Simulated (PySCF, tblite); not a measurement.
# C6H13BrOSi: geometry, infrared bands and NMR shifts

What infrared bands and NMR shifts should C6H13BrOSi (`C=C(C)[Si@@H](Br)COCC`) show?

Computed with tblite 0.8.0 and PySCF 2.14.0, with density-fitted response routines of our own, on a single molecule in the gas phase. Atoms are numbered from 0 throughout.

**1. The molecule as given**

22 atoms, charge 0, multiplicity 1; geometry from: force field or distance geometry start.

Bonds of the start (Å): C0–C1 1.35, C1–C2 1.49, C1–Si3 1.88, Si3–Br4 2.24, Si3–C5 1.89, C5–O6 1.44, O6–C7 1.43, C7–C8 1.51, C0–H9 1.08, C0–H10 1.08, C2–H11 1.11, C2–H12 1.10, C2–H13 1.10, Si3–H14 1.48, C5–H15 1.11, C5–H16 1.09, C7–H17 1.10, C7–H18 1.09, C8–H19 1.10, C8–H20 1.10, C8–H21 1.09.

**2. Geometry optimisation with GFN2-xTB**

The job: settings as JSON, then the geometry in Å.

```
{"job": {"kind": "relax", "xc": "GFN2-xTB", "basis": "xTB"}, "charge": 0, "multiplicity": 1}
C      2.984300    -0.407600    -2.296200
C      1.989500    -0.132000    -1.423700
C      1.410700     1.237500    -1.286900
Si     1.274200    -1.442800    -0.287400
Br     2.948100    -2.222700     0.984100
C     -0.063500    -0.799000     0.884900
O     -1.222000    -0.221000     0.265000
C     -2.156900     0.248100     1.238800
C     -3.343700     0.831800     0.500100
H      3.372800     0.366500    -2.941900
H      3.411100    -1.396200    -2.402800
H      0.335000     1.234100    -1.553600
H      1.506600     1.630000    -0.261500
H      1.900800     1.953600    -1.962000
H      0.761000    -2.572700    -1.096300
H      0.394800    -0.038400     1.546700
H     -0.382400    -1.627500     1.525900
H     -2.493600    -0.596200     1.863700
H     -1.697000     1.011300     1.870800
H     -3.023800     1.660700    -0.141300
H     -4.101200     1.214800     1.206900
H     -3.815300     0.087300    -0.147200
```

On the command line:

```sh
$ OMP_NUM_THREADS=1 python probes_run.py task.json out
```

This one command runs all jobs of the session in turn.

What it wrote:

```text
step      E/eV     max force
  0    -798.72756    1.299
  1    -798.78323    1.066
  2    -798.80458    0.295
  3    -798.81603    0.285
  4    -798.83430    0.260
  5    -798.84092    0.204
  6    -798.84785    0.161
  7    -798.85171    0.149
  8    -798.85493    0.120
  9    -798.85727    0.113
 10    -798.85936    0.118
 11    -798.86106    0.119
 12    -798.86272    0.111
 13    -798.86455    0.137
 14    -798.86657    0.125
 15    -798.86824    0.082
 16    -798.86933    0.068
 17    -798.87016    0.077
 18    -798.87107    0.102
 19    -798.87211    0.089
 20    -798.87316    0.080
 21    -798.87412    0.080
 22    -798.87513    0.107
 23    -798.87639    0.131
 24    -798.87784    0.106
 25    -798.87922    0.103
 26    -798.88051    0.084
 27    -798.88187    0.110
 28    -798.88341    0.124
 29    -798.88499    0.096
 30    -798.88637    0.066
 31    -798.88752    0.087
 32    -798.88862    0.094
 33    -798.88985    0.082
 34    -798.89117    0.082
 35    -798.89241    0.070
 36    -798.89337    0.076
 37    -798.89404    0.056
 38    -798.89455    0.041
 39    -798.89492    0.041
 40    -798.89519    0.050
 41    -798.89545    0.049
 42    -798.89573    0.037
 43    -798.89605    0.038
 44    -798.89634    0.038
 45    -798.89657    0.037
 46    -798.89672    0.030
 47    -798.89686    0.033
 48    -798.89703    0.037
 49    -798.89725    0.053
 50    -798.89754    0.062
 51    -798.89785    0.050
 52    -798.89812    0.026
 53    -798.89831    0.033
 54    -798.89843    0.034
 55    -798.89853    0.030
 56    -798.89863    0.025
 57    -798.89875    0.024
 58    -798.89888    0.026
 59    -798.89902    0.029
 60    -798.89916    0.023
 61    -798.89928    0.021
 62    -798.89939    0.022
 63    -798.89950    0.025
 64    -798.89961    0.028
 65    -798.89969    0.021
 66    -798.89974    0.012
 67    -798.89976    0.009
```

The steps of the relaxation: (not every step is listed)

```
step  energy from step 0 (eV)  largest force (eV/Å)
   0                   0.0000                1.2985
   1                  -0.0557                1.0661
   2                  -0.0770                0.2951
   3                  -0.0885                0.2848
   4                  -0.1067                0.2598
   5                  -0.1134                0.2041
   6                  -0.1203                0.1607
   7                  -0.1241                0.1487
   8                  -0.1274                0.1199
  13                  -0.1370                0.1374
  18                  -0.1435                0.1022
  23                  -0.1488                0.1314
  28                  -0.1558                0.1242
  33                  -0.1623                0.0818
  38                  -0.1670                0.0412
  43                  -0.1685                0.0378
  48                  -0.1695                0.0371
  53                  -0.1707                0.0334
  58                  -0.1713                0.0260
  62                  -0.1718                0.0218
  63                  -0.1719                0.0247
  64                  -0.1721                0.0275
  65                  -0.1721                0.0212
  66                  -0.1722                0.0119
  67                  -0.1722                0.0092
```

Distances of close pairs at the start and the end, largest changes first:

```csv
bond,before (Å),after (Å),change (Å)
C5–O6,1.435,1.410,-0.025
C0–C1,1.352,1.328,-0.024
Si3–H14,1.481,1.460,-0.022
C2–H11,1.108,1.088,-0.020
O6–C7,1.429,1.411,-0.019
C8–H20,1.105,1.086,-0.018
C2–H12,1.102,1.090,-0.012
C2–H13,1.099,1.088,-0.011
```

The next job starts from the end point, and lists it.

**3. Harmonic vibrations with GFN2-xTB**

The job: settings as JSON, then the geometry in Å.

```
{"job": {"kind": "ir", "xc": "GFN2-xTB", "basis": "xTB"}, "charge": 0, "multiplicity": 1}
C      2.902972    -0.347658    -2.225937
C      1.907302    -0.089483    -1.386636
C      1.301655     1.277268    -1.280072
Si     1.171372    -1.451092    -0.306872
Br     2.834190    -2.526276     0.726318
C      0.038877    -0.770553     1.057834
O     -1.064958    -0.234265     0.362800
C     -2.089606     0.242257     1.206987
C     -3.215900     0.791925     0.348513
H      3.318134     0.414344    -2.867491
H      3.354369    -1.323054    -2.301428
H      0.218573     1.218474    -1.369917
H      1.526532     1.709965    -0.304871
H      1.691813     1.939240    -2.050397
H      0.478610    -2.486522    -1.067615
H      0.517011     0.000447     1.680763
H     -0.288532    -1.566625     1.742861
H     -2.454597    -0.580912     1.841991
H     -1.689522     1.026611     1.869672
H     -2.850644     1.609141    -0.268009
H     -4.020536     1.155286     0.981229
H     -3.597526     0.010866    -0.303618
```

What it wrote:

```text
mode    cm-1     km/mol
  1     -22.9      0.29
  2      35.4      1.75
  3      57.9      3.03
  4      69.4      2.43
  5      93.2      3.88
  6     121.2     10.94
  7     139.7      2.25
  8     152.1      3.26
  9     162.9      4.42
 10     207.3      1.63
 11     255.7      0.20
 12     290.1      7.62
 13     358.7      5.49
 14     397.1     23.16
 15     425.2     12.85
 16     449.2     33.80
 17     623.7     64.01
 18     644.0    149.64
 19     660.6    152.46
 20     683.3     88.50
 21     787.0     53.83
 22     809.6     86.94
 23     842.1     13.18
 24     916.0     23.78
 25     917.4     13.43
 26     965.4     11.01
 27    1018.9     17.62
 28    1043.0      0.60
 29    1062.8     18.15
 30    1104.3     47.83
 31    1135.8     74.26
 32    1151.4      6.39
 33    1194.3     23.47
 34    1220.8      4.06
 35    1255.4      3.37
 36    1288.4      3.06
 37    1351.6     14.65
 38    1401.9      4.05
 39    1403.0     14.12
 40    1424.0      2.90
 41    1475.8     10.57
 42    1476.8      2.34
 43    1485.2      9.14
 44    1492.7      8.43
 45    1495.6      1.33
 46    1501.3      1.15
 47    1675.1      7.09
 48    2284.8    226.75
 49    2830.8     72.97
 50    2836.6     59.36
 51    2867.5     39.37
 52    2874.3     82.73
 53    2996.6     23.66
 54    3027.3      7.51
 55    3028.6     30.65
 56    3044.6     26.18
 57    3048.3     16.83
 58    3050.2     31.14
 59    3081.4     31.43
 60    3112.8     45.57
```

Which atoms move in the most intense modes:

| cm⁻¹ | km/mol | atoms |
| --- | --- | --- |
| 644 | 149.6 | H14 67 % |
| 661 | 152.5 | H14 23 %, Si3 21 %, H9 11 %, C1 10 % |
| 683 | 88.5 | H10 36 %, H9 32 %, H14 20 % |
| 810 | 86.9 | H16 32 %, C5 22 %, H15 18 %, Si3 11 % |
| 1136 | 74.3 | C7 37 %, O6 18 %, H20 13 %, C8 11 % |
| 2285 | 226.8 | H14 97 % |
| 2831 | 73.0 | H15 54 %, H16 37 % |
| 2874 | 82.7 | H17 35 %, H18 31 %, H16 17 %, H15 13 % |

**4. NMR shieldings: PBE0/pcSseg-1**

Same as in step 3 but for these lines:

```diff
@@ -1,2 +1,2 @@
-{"job": {"kind": "ir", "xc": "GFN2-xTB", "basis": "xTB"}, "charge": 0, "multiplicity": 1}
+{"job": {"kind": "nmr", "xc": "PBE0", "basis": "pcSseg-1"}, "charge": 0, "multiplicity": 1}
 C      2.902972    -0.347658    -2.225937
```

With the program's defaults for keys left out, this is: GIAO PBE0/pcSseg-1 NMR shielding, non-relativistic, gas phase.

What it wrote:

```text
coarse grid: 82144 points
cycle   1  E = -3174.1491605620  dE = -3.524e-01  |g| = 9.171e-01  |ddm| = 4.186e+00
cycle   2  E = -3174.0905223407  dE =  5.864e-02  |g| = 9.120e-01  |ddm| = 1.282e+00
cycle   3  E = -3174.2328143507  dE = -1.423e-01  |g| = 2.588e-01  |ddm| = 9.488e-01
cycle   4  E = -3174.2436832322  dE = -1.087e-02  |g| = 5.678e-02  |ddm| = 1.980e-01
cycle   5  E = -3174.2443120574  dE = -6.288e-04  |g| = 1.498e-02  |ddm| = 5.472e-02
cycle   6  E = -3174.2443585818  dE = -4.652e-05  |g| = 5.318e-03  |ddm| = 1.516e-02
cycle   7  E = -3174.2443650148  dE = -6.433e-06  |g| = 1.559e-03  |ddm| = 5.616e-03
final grid: 173296 points
cycle   8  E = -3174.2443581674  dE =  1.155e-06  |g| = 2.677e-03  |ddm| = 4.506e-03
cycle   9  E = -3174.2443537984  dE =  4.369e-06  |g| = 4.885e-03  |ddm| = 6.534e-03
cycle  10  E = -3174.2443600389  dE = -6.240e-06  |g| = 2.067e-04  |ddm| = 4.184e-03
cycle  11  E = -3174.2443600487  dE = -9.769e-09  |g| = 3.063e-05  |ddm| = 1.868e-04
cycle  12  E = -3174.2443600489  dE = -1.642e-10  |g| = 8.107e-06  |ddm| = 2.685e-05
converged SCF energy = -3174.2443600489

GIAO shielding tensors (ppm)
atom      isotropic    diamagn.    paramagn.     s11        s22        s33       span
  0 C       47.096     249.135    -202.039    -73.663     63.347    151.606    225.269
  1 C       35.157     263.136    -227.979    -77.506     14.955    168.023    245.529
  2 C      160.742     248.626     -87.884    146.866    151.163    184.198     37.331
  3 Si     360.650     879.632    -518.982    326.001    360.206    395.744     69.743
  4 Br    2702.048    3125.212    -423.164   2493.473   2730.976   2881.695    388.223
  5 C      119.454     253.172    -133.718     82.045     93.211    183.107    101.061
  6 O      303.778     403.300     -99.522    273.682    305.981    331.671     57.989
  7 C      111.354     244.393    -133.039     74.670     92.511    166.879     92.209
  8 C      168.764     246.971     -78.207    152.678    167.603    186.011     33.333
  9 H       25.315      29.378      -4.063     21.929     24.800     29.217      7.288
 10 H       25.740      29.098      -3.358     21.517     24.363     31.339      9.822
 11 H       29.172      33.443      -4.271     23.377     29.741     34.399     11.022
 12 H       29.551      32.220      -2.669     26.107     28.797     33.748      7.641
 13 H       29.850      31.356      -1.506     25.732     28.342     35.476      9.744
 14 H       26.220      29.478      -3.258     22.388     24.958     31.313      8.926
 15 H       28.001      33.379      -5.378     25.207     27.413     31.382      6.175
 16 H       28.115      31.523      -3.408     23.681     28.167     32.496      8.816
 17 H       28.174      30.033      -1.858     23.998     27.736     32.790      8.792
 18 H       28.147      31.392      -3.245     24.318     27.575     32.549      8.232
 19 H       30.303      30.714      -0.411     26.025     29.492     35.392      9.367
 20 H       30.715      26.542       4.173     26.604     27.570     37.972     11.368
 21 H       30.252      29.537       0.715     26.396     28.739     35.621      9.225
```

It took 91 s on 1 thread of Arm Neoverse V1, shared host; peak memory 1.2 GiB.

Shifts follow as δ = σ(reference) − σ, with reference shieldings (ppm) from runs at the same level and on the same kind of geometry: 1H TMS 31.72, 13C TMS 186.9, 29Si TMS 349.2, 17O H2O 336.1, 79Br HBr 2622. The references are single molecules in the gas phase, so shifts against H2O, NH3, PH3, H3PO4 or CFCl3 are not on the usual liquid scales and can be off by tens of ppm. Atoms listed in one row are averaged.

```csv
atoms,environment,σ (ppm),δ (ppm),δ scaled to CDCl3
C1,fully substituted alkene carbon,35.2,151.8,146.2
C0,terminal =CH2 carbon,47.1,139.8,134.6
C7,sp3 CH2 bonded to O,111.4,75.6,71.8
C5,sp3 CH2 bonded to O and Si,119.5,67.5,63.9
C2,allylic methyl carbon,160.7,26.2,23.6
C8,methyl carbon,168.8,18.2,15.8
H9,hydrogen on a terminal =CH2 carbon,25.32,6.40,6.14
H10,hydrogen on a terminal =CH2 carbon,25.74,5.98,5.74
H14,"hydrogen on a silicon bonded to 2 C, Br",26.22,5.50,–
H15,hydrogen on an sp3 CH2 bonded to O and Si,28.00,3.72,3.61
H16,hydrogen on an sp3 CH2 bonded to O and Si,28.11,3.60,3.50
H18,hydrogen on an sp3 CH2 bonded to O,28.15,3.57,3.47
H17,hydrogen on an sp3 CH2 bonded to O,28.17,3.54,3.45
"H11, H12, H13",hydrogen on an allylic methyl carbon,29.52,2.19,2.17
"H19, H20, H21",hydrogen on a methyl carbon,30.42,1.29,1.32
Si3,"silicon bonded to 2 C, Br, H",360.7,-11.5,–
Br4,bromine bonded to Si,2702,-80,–
O6,ether oxygen,303.8,32.3,–
```

The scaled column applies a straight-line fit of computed shieldings to shifts measured in CDCl3, with any fitted terms for Cl, Br or S neighbours (root-mean-square error 0.16 ppm for H, 1.9 ppm for C).

The run also stored atomic charges by several schemes (e):

```csv
atoms,Mulliken,IAO,Hirshfeld,ESP fit
C0,-0.08,-0.29,-0.10,-0.56
C1,-0.63,-0.25,-0.08,0.24
C2,-0.18,-0.42,-0.12,-0.47
Si3,0.98,0.88,0.35,0.11
Br4,-0.40,-0.29,-0.13,-0.16
C5,-0.25,-0.33,-0.09,-0.18
O6,-0.54,-0.40,-0.13,-0.21
C7,0.01,-0.04,0.01,0.18
C8,-0.28,-0.42,-0.12,-0.32
```

Mayer bond orders: C0–C1 1.98, C1–C2 1.05, C1–Si3 0.85, Si3–Br4 0.89, Si3–C5 0.90, C5–O6 0.88, O6–C7 0.90, C7–C8 1.07.

Orbitals, density, ELF and potential are computed afterwards from the orbital file.

Frontier orbitals at PBE0/pcSseg-1, with the share of their density that lies nearest to each atom:

```csv
orbital,energy (eV),lies on
HOMO,-7.51,"C0, C1 about 28 % each; Br4 14 %"
LUMO,-0.53,"C0, C1 about 24 % each; Si3 15 %; Br4 8 %"
```

ELF in a plane through or near 9 of the atoms.

Ten even steps from ' ' (0.00) to '@' (1.00):
```
                                                        
                ..::..                                  
            ::==******==                                
          ..++##%%%%%%**::                              
          --##%%====##**..  ..####..                    
          --##%%++==##++..  **@@@@==    ..              
            ==**####**::--****%%**  ::@@@@##            
                ::==--%%..@@++==..  **@@@@@@            
        **%%++  ..**..==::%%==####++**@@%%==            
        ##@@%%++++##@@%%::..==**..%%--++==......        
        ::++::::%%**==++    ++%%%%--##@@####@@@@++      
        **@@%%==##++%%++++==  --::  ==++::@@@@@@%%      
      ::@@@@@@##  --++**@@@@==    ::@@@@####@@@@++      
      ..@@@@@@::  ****++@@@@@@    ##@@@@%%::::::        
        ..--..  ==@@%%--==##::    ::@@@@##..            
                ::##**..              ..                
                                                        
                                                        
                                                        
                                                        
```
The map spans 13.7 Å across and 11.1 Å up, centred on the molecule. Atoms in the plane (x, y in Å): C0 (-3.5, -0.5), C1 (-2.2, -0.3), Si3 (-1.3, 1.3), O6 (1.1, 0.3), H9 (-4.1, -1.4), H11 (-0.5, -1.6), H17 (3.0, 1.3), H19 (2.7, -1.8), H20 (4.2, -0.9).

On the surface of density 0.002 e/bohr³ the electrostatic potential runs from -0.88 V near O6 to 0.78 V near H15.

**5. What came out**

| quantity | value |
| --- | --- |
| strongest single infrared mode (GFN2-xTB) | 2285 cm⁻¹, 227 km/mol |
| zero-point energy (GFN2-xTB) | 109.8 kcal/mol |
| 13C shifts against TMS (PBE0/pcSseg-1) | 151.8, 139.8, 75.6, 67.5, 26.2, 18.2 ppm |
| 1H shifts against TMS (PBE0/pcSseg-1, means over atoms taken as alike) | 6.40, 5.98, 5.50, 3.72, 3.60, 3.57, 3.54, 2.19, 1.29 ppm |
| 29Si shifts against TMS (PBE0/pcSseg-1) | -11.5 ppm |
| 79Br shifts against HBr (PBE0/pcSseg-1) | -80 ppm |
| 17O shifts against H2O (PBE0/pcSseg-1) | 32.3 ppm |
| surface potential, least and greatest | -0.88 V and 0.78 V |

What this shows: The optimisation took 67 steps and gained 0.172 eV; among the close pairs (by a distance rule), C5–O6 changed most, from 1.435 to 1.410 Å. The lowest mode is imaginary (23i cm⁻¹), so the xTB geometry is not a minimum. The strongest single mode, at 2285 cm⁻¹, moves mainly H14. GFN2-xTB is a fitted tight-binding method: band positions and strengths are rough. Its intensities can rank the bands wrongly. The most deshielded carbon is C1 (fully substituted alkene carbon), at 151.8 ppm: an sp2 carbon of a C=C bond. At PBE0/pcSseg-1: Shielding is most anisotropic at Br4 (span 388 ppm, paramagnetic term -423 ppm). By nearest atom (PBE0/pcSseg-1), the HOMO sits on C0, C1 about 28 % each; Br4 14 % and the LUMO on C0, C1 about 24 % each; Si3 15 %. Spin-orbit coupling is left out, which matters for shieldings and couplings at and beside the heavy atoms.
